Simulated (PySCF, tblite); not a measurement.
**C5H11GeNO: geometry, infrared bands and NMR shifts**

Wanted: the infrared bands and NMR shifts of C5H11GeNO (`C[C](=O)[GeH2][CH]1CNC1`), by calculation.

Programs: tblite 0.8.0 and PySCF 2.14.0, with density-fitted response routines of our own. Each step states its level of theory. These are calculated values for one molecule in the gas phase, unless marked as measured. Atoms are numbered from 0 throughout.

## 1. Starting geometry

19 atoms, charge 0, multiplicity 1; geometry from: force field or distance geometry start.

Bonds of the start (Å): C0–C1 1.50, C1–O2 1.22, C1–Ge3 1.90, Ge3–C4 1.92, C4–C5 1.52, C5–N6 1.46, N6–C7 1.47, C7–C4 1.51, C0–H8 1.10, C0–H9 1.12, C0–H10 1.11, Ge3–H11 1.57, Ge3–H12 1.56, C4–H13 1.10, C5–H14 1.10, C5–H15 1.11, N6–H16 1.05, C7–H17 1.10, C7–H18 1.11.

## 2. Optimising the geometry with GFN2-xTB

Job settings and geometry (Å):

```
{"job": {"kind": "relax", "xc": "GFN2-xTB", "basis": "xTB"}, "charge": 0, "multiplicity": 1}
C      3.054900    -0.015200    -0.483300
C      1.800400     0.200500     0.304900
O      1.743900     1.226600     0.958500
Ge     0.448800    -1.130000     0.268100
C     -1.285400    -0.492200    -0.255700
C     -1.246500     0.879800    -0.916600
N     -2.567400     1.093200    -0.323500
C     -2.072600     0.267900     0.788300
H      2.781600    -0.082200    -1.549400
H      3.784800     0.808600    -0.274800
H      3.574400    -0.934300    -0.145100
H      0.392600    -1.813700     1.675300
H      0.857000    -2.270700    -0.714200
H     -1.923500    -1.188900    -0.820600
H     -1.231900     0.891700    -2.016800
H     -0.488900     1.501400    -0.387500
H     -3.251500     0.509000    -0.867700
H     -2.924900    -0.260600     1.236200
H     -1.455500     0.818400     1.531600
```

On the command line:

```sh
> OMP_NUM_THREADS=1 python probes_run.py task.json out
```

The driver reads the jobs from task.json and runs them one after another.

**Question.** This job is followed by: GFN2-xTB harmonic vibrations, gas phase; GIAO PBE0/pcSseg-1 NMR shielding, non-relativistic, gas phase. Predict these results of the whole session: strongest single infrared mode (GFN2-xTB); zero-point energy (GFN2-xTB); ¹³C shifts against TMS (PBE0/pcSseg-1, means over atoms taken as alike); ¹H shifts against TMS (PBE0/pcSseg-1, means over atoms taken as alike); ¹⁷O shifts against H2O (PBE0/pcSseg-1); ⁷³Ge shifts against GeMe4 (PBE0/pcSseg-1); ¹⁵N shifts against NH3 (PBE0/pcSseg-1); surface potential, least and greatest.

The runs gave:

```
                                                               quantity                                   value
                              strongest single infrared mode (GFN2-xTB)                   1984 cm⁻¹, 520 km/mol
                                           zero-point energy (GFN2-xTB)                           92.4 kcal/mol
¹³C shifts against TMS (PBE0/pcSseg-1, means over atoms taken as alike)             236.6, 54.6, 42.3, 23.2 ppm
 ¹H shifts against TMS (PBE0/pcSseg-1, means over atoms taken as alike)  4.36, 4.21, 3.61, 3.53, 2.05, 0.76 ppm
                                 ¹⁷O shifts against H2O (PBE0/pcSseg-1)                               819.9 ppm
                              ⁷³Ge shifts against GeMe4 (PBE0/pcSseg-1)                                -174 ppm
                                 ¹⁵N shifts against NH3 (PBE0/pcSseg-1)                                41.7 ppm
                                  surface potential, least and greatest                      -1.70 V and 1.42 V
```

In words: Over 219 steps the energy fell by 1.103 eV; of the close pairs, C1–Ge3 changed most, 1.897 to 2.019 Å. No mode is imaginary among the 51: a minimum at this level. The strongest single mode, at 1984 cm⁻¹, moves mainly H11. Unscaled tight-binding wavenumbers are off by several per cent, some by more. Its intensities can rank the bands wrongly. At PBE0/pcSseg-1: Shielding is most anisotropic at O2 (span 1569 ppm, paramagnetic term -883 ppm). By nearest atom (PBE0/pcSseg-1), the HOMO sits on O2 43 %; C1 13 % and the LUMO on C1 41 %; O2 29 %. Spin-orbit coupling is left out, which matters for shieldings and couplings at and beside the heavy atoms.

Wall times with 19 atoms in the input: PBE0/pcSseg-1 NMR shielding in PySCF, 55 s, on one thread of Arm Neoverse V2. The times give a sense of scale. The hosts were shared, so the times are rough.
